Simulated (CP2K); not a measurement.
**PM3 run of C2H9AlN− ([Al(NMe2)H3]-)**

What is the vertical singlet–triplet gap of C2H9AlN− ([Al(NMe2)H3]-) at PM3? 

Program for the calculation: CP2K 2026.2.

4 further runs of the same task are left out: 1 that didn't finish, 3 set aside as unsound or not needed.

## Step 1: The structure to begin with

C2H9AlN− has 13 atoms, charge -1, and is taken as a singlet. SMILES: `[H][Al-]([H])([H])[N](C)C`. The shape comes from GFN2-xTB, which is rough for such elements, and wasn't checked as a minimum.

Bond lengths: Al1–N2 1.861 Å, N2–C3 1.431 Å, N2–C4 1.431 Å, C3–H5 1.108 Å, C3–H6 1.089 Å, C3–H7 1.108 Å, C4–H8 1.090 Å, C4–H9 1.108 Å, C4–H10 1.108 Å, Al1–H11 1.619 Å, Al1–H12 1.620 Å, Al1–H13 1.621 Å. Some angles: Al1–N2–C3 124.3°, Al1–N2–C4 123.6°, C3–N2–C4 112.1°, N2–Al1–H11 106.6°, N2–Al1–H12 106.8°, N2–Al1–H13 110.1°, N2–C3–H5 112.3°, N2–C3–H6 108.0°, N2–C3–H7 112.6°, N2–C4–H8 108.1°.

## Step 2: Energy and gradient at PM3

Input file calc.inp:

```
&global
   project_name calc
   run_type ENERGY_FORCE
   print_level MEDIUM
&end global
&force_eval
   method Quickstep
   &dft
      charge -1
      &qs
         method PM3
         eps_default 1.0E-10
         &se
            &coulomb
               cutoff [angstrom] 50
               rc_range [angstrom] 0
            &end coulomb
            &exchange
               cutoff [angstrom] 50
               rc_range [angstrom] 0
            &end exchange
         &end se
      &end qs
      &poisson
         periodic NONE
         poisson_solver ANALYTIC
      &end poisson
      &scf
         scf_guess ATOMIC
         eps_scf 1.0E-07
         max_scf 150
         added_mos 2
         &diagonalization
            algorithm STANDARD
         &end diagonalization
         &mixing
            method DIRECT_P_MIXING
            alpha 0.4
         &end mixing
      &end scf
      &print
         &moments
            periodic F
            reference COM
            max_moment 1
         &end moments
         &mo ON
            energies T
            occupation_numbers T
            ndigits 6
            &each
               qs_scf 0
            &end each
            add_last NUMERIC
         &end mo
         &hirshfeld OFF
         &end hirshfeld
      &end print
   &end dft
   &subsys
      &cell
         abc 11.6 10.7 11.9
         periodic NONE
      &end cell
      &coord
         UNIT bohr
         Al    -0.0149099    -0.0233570    -3.3361036
         N      0.0156469     0.0147021     0.1804122
         C      1.9884643    -1.0434879     1.6978055
         C     -1.9731953     1.0599285     1.6847664
         H      2.8543935     0.3700651     2.9759218
         H      3.4458211    -1.7656656     0.4356008
         H      1.3173848    -2.6157400     2.9076649
         H     -3.3804933     1.8643849     0.4146626
         H     -2.9090633    -0.3741280     2.8906385
         H     -1.2936876     2.5703866     2.9654338
         H      2.9092712    -0.0567674    -4.2368794
         H     -1.4748934     2.5123153    -4.2333834
         H     -1.4847389    -2.5126176    -4.3465780
      &end coord
      &topology
         &center_coordinates
         &end center_coordinates
      &end topology
   &end subsys
   &print
      &forces ON
      &end forces
   &end print
&end force_eval
```

Launch:

```
$ OMP_NUM_THREADS=1 cp2k.psmp -i calc.inp > calc.out 2>&1
```

The log of the run:

```text
CP2K| version string:                                       CP2K version 2026.2
[...]
 GLOBAL| Method name                                                        CP2K
[...]
 GLOBAL| Run type                                                   ENERGY_FORCE
[...]
                             - Atoms:                                         13
[...]
                             - Spherical basis functions:                     25
[...]
 Number of electrons:                                                         26
[...]
     1 P_Mix/Diag. 0.40E+00    0.0     0.64922195       -15.0524467856 -1.51E+01
[...]
    23 DIIS/Diag.  0.52E-07    0.0     0.00000004       -21.6131108019 -4.26E-14
  *** SCF run converged in    23 steps ***
  Core-core repulsion energy [eV]:                           1571.39354975609695
  Core Hamiltonian energy [eV]:                              -877.99120404429448
  Two-electron integral energy [eV]:                        -2563.05000015523956
  Electronic energy [eV]:                                   -2159.51620412191414
  Total energy [eV]:                                         -588.12265436581720
  Atomic reference energy [eV]:                               588.10060705702620
  Heat of formation [kcal/mol]:                                -0.50842305922116
[...]
 SE_DIPOLE| Moment [Debye]         -0.08370346      -0.10788923      -4.79365035
 SE_DIPOLE| Derivative [a.u.]       0.00000000       0.00000000       0.00000000
 ENERGY| Total FORCE_EVAL ( QS ) energy [hartree]            -21.613110801937928
 FORCES| Atomic forces [hartree/bohr]
 FORCES|   Atom     x               y               z               |f|
 FORCES|      1  4.83159697E-04  1.08863148E-03  3.19768909E-02   3.19990643E-02
 FORCES|      2  7.65725506E-04  1.27909205E-03 -3.82893326E-03   4.10891007E-03
 FORCES|      3  7.49074402E-03 -5.32555396E-03 -7.23687688E-03   1.16980835E-02
 FORCES|      4 -8.79550731E-03  3.42864151E-03 -7.45653969E-03   1.20298178E-02
 FORCES|      5  3.79718962E-04 -1.71805608E-03  4.93668507E-04   1.82746047E-03
 FORCES|      6  1.93740128E-03 -9.30664841E-04 -4.51967319E-03   5.00470843E-03
 FORCES|      7  1.68683163E-03  8.32805647E-04  4.66010947E-04   1.93807440E-03
 FORCES|      8 -1.63034296E-03  9.30991325E-04 -4.61268126E-03   4.98011962E-03
 FORCES|      9 -2.34635203E-04  1.87938939E-03  4.72826455E-04   1.95210732E-03
 FORCES|     10 -1.64156473E-03 -7.47518657E-04  4.52453360E-04   1.85963248E-03
 FORCES|     11 -1.42042759E-02  1.03878912E-04 -2.46347725E-03   1.44166905E-02
 FORCES|     12  6.99833919E-03 -1.22528671E-02 -2.41561986E-03   1.43158906E-02
 FORCES|     13  6.76440581E-03  1.14312303E-02 -1.32804881E-03   1.33489298E-02
[...]
```

Wall time 0.34 s (1 thread of Arm Neoverse V1, shared host).

## Step 3: The triplet

Input file qs.inp:

```
&GLOBAL
    PROJECT_NAME qs
    RUN_TYPE ENERGY_FORCE
    PRINT_LEVEL MEDIUM
&END
&FORCE_EVAL
    METHOD QUICKSTEP
    &DFT
        CHARGE -1
        MULTIPLICITY 3
        UKS T
        ! Quickstep
        &QS
            METHOD PM3
            EPS_DEFAULT 1.0E-10
            &SE
                &COULOMB
                    CUTOFF [angstrom] 50
                    RC_RANGE [angstrom] 0
                &END
                &EXCHANGE
                    CUTOFF [angstrom] 50
                    RC_RANGE [angstrom] 0
                &END
            &END
        &END
        &POISSON
            PERIODIC NONE
            POISSON_SOLVER ANALYTIC
        &END
        &SCF
            SCF_GUESS ATOMIC
            EPS_SCF 1.0E-07
            MAX_SCF 30
            &OT ON
                MINIMIZER CG
                PRECONDITIONER FULL_SINGLE_INVERSE
            &END
            &OUTER_SCF
                EPS_SCF 1.0E-07
                MAX_SCF 10
            &END
        &END
        ! extra output
        &PRINT
            &MOMENTS
                PERIODIC F
                REFERENCE COM
                MAX_MOMENT 1
            &END
            &MO_CUBES
                NLUMO 3
                NHOMO -1
                WRITE_CUBE F
            &END
            &HIRSHFELD OFF
            &END
        &END
    &END
    ! structure
    &SUBSYS
        ! box in angstrom
        &CELL
            ABC [angstrom] 11.6 10.7 11.9
            PERIODIC NONE
        &END
        &COORD
            UNIT bohr
            Al    -0.0149099    -0.0233570    -3.3361036
            N      0.0156469     0.0147021     0.1804122
            C      1.9884643    -1.0434879     1.6978055
            C     -1.9731953     1.0599285     1.6847664
            H      2.8543935     0.3700651     2.9759218
            H      3.4458211    -1.7656656     0.4356008
            H      1.3173848    -2.6157400     2.9076649
            H     -3.3804933     1.8643849     0.4146626
            H     -2.9090633    -0.3741280     2.8906385
            H     -1.2936876     2.5703866     2.9654338
            H      2.9092712    -0.0567674    -4.2368794
            H     -1.4748934     2.5123153    -4.2333834
            H     -1.4847389    -2.5126176    -4.3465780
        &END
        &TOPOLOGY
            &CENTER_COORDINATES
            &END
        &END
    &END
    &PRINT
        &FORCES ON
        &END
    &END
&END
```

Launch:

```
$ OMP_NUM_THREADS=1 cp2k.psmp -i qs.inp -o qs.out
```

The log of the run (excerpt; [...] marks lines left out):

```text
CP2K| version string:                                       CP2K version 2026.2
[...]
 GLOBAL| Method name                                                        CP2K
[...]
 GLOBAL| Run type                                                   ENERGY_FORCE
[...]
                             - Atoms:                                         13
[...]
                             - Spherical basis functions:                     25
[...]
 Number of electrons:                                                         14
[...]
     1 OT CG       0.80E-01    0.0     0.14366746       -16.5951160060 -1.66E+01
[...]
    20 OT CG       0.39E+00    0.0     0.00000008       -21.5621432538 -3.14E-12
  *** SCF run converged in    20 steps ***
  Core-core repulsion energy [eV]:                           1571.39354975609695
  Core Hamiltonian energy [eV]:                              -869.88534087005166
  Two-electron integral energy [eV]:                        -2576.48793146894377
  Electronic energy [eV]:                                   -2158.12930660452366
  Total energy [eV]:                                         -586.73575684842649
  Atomic reference energy [eV]:                               588.10060705702620
  Heat of formation [kcal/mol]:                                31.47419601248633
[...]
 SE_DIPOLE| Moment [Debye]          0.03902889       0.06486685      -9.80056674
 SE_DIPOLE| Derivative [a.u.]       0.00000000       0.00000000       0.00000000
 *** WARNING in qs_scf_post_se.F:140 :: Printing of MO cube files not ***
 *** implemented for Semi-Empirical method.                           ***
 ENERGY| Total FORCE_EVAL ( QS ) energy [hartree]            -21.562143253772369
[...]
```

Wall time 1.8 s (1 thread of Arm Neoverse V1, shared host).

## Step 4: Results

At PM3:

| quantity | value |
| --- | --- |
| singlet: total energy | -21.61311 Eh |
| singlet: HOMO energy | -3.14 eV |
| singlet: LUMO energy | 4.93 eV |
| singlet: HOMO–LUMO gap | 8.07 eV |
| singlet: heat of formation at this unrelaxed shape | -0.5 kcal/mol |
| singlet: largest force on an atom | 1.645 eV/Å |
| triplet: total energy | -21.56214 Eh |
| triplet: heat of formation at this unrelaxed shape | 31.5 kcal/mol |
| triplet: largest force on an atom | 0.892 eV/Å |
| vertical energy of the triplet above the singlet | 1.387 eV |

What this shows: At this shape the triplet lies 1.39 eV (32 kcal/mol) above the singlet. The largest force (singlet) is 1.65 eV/Å: the shape isn't a stationary point for this species at this level.
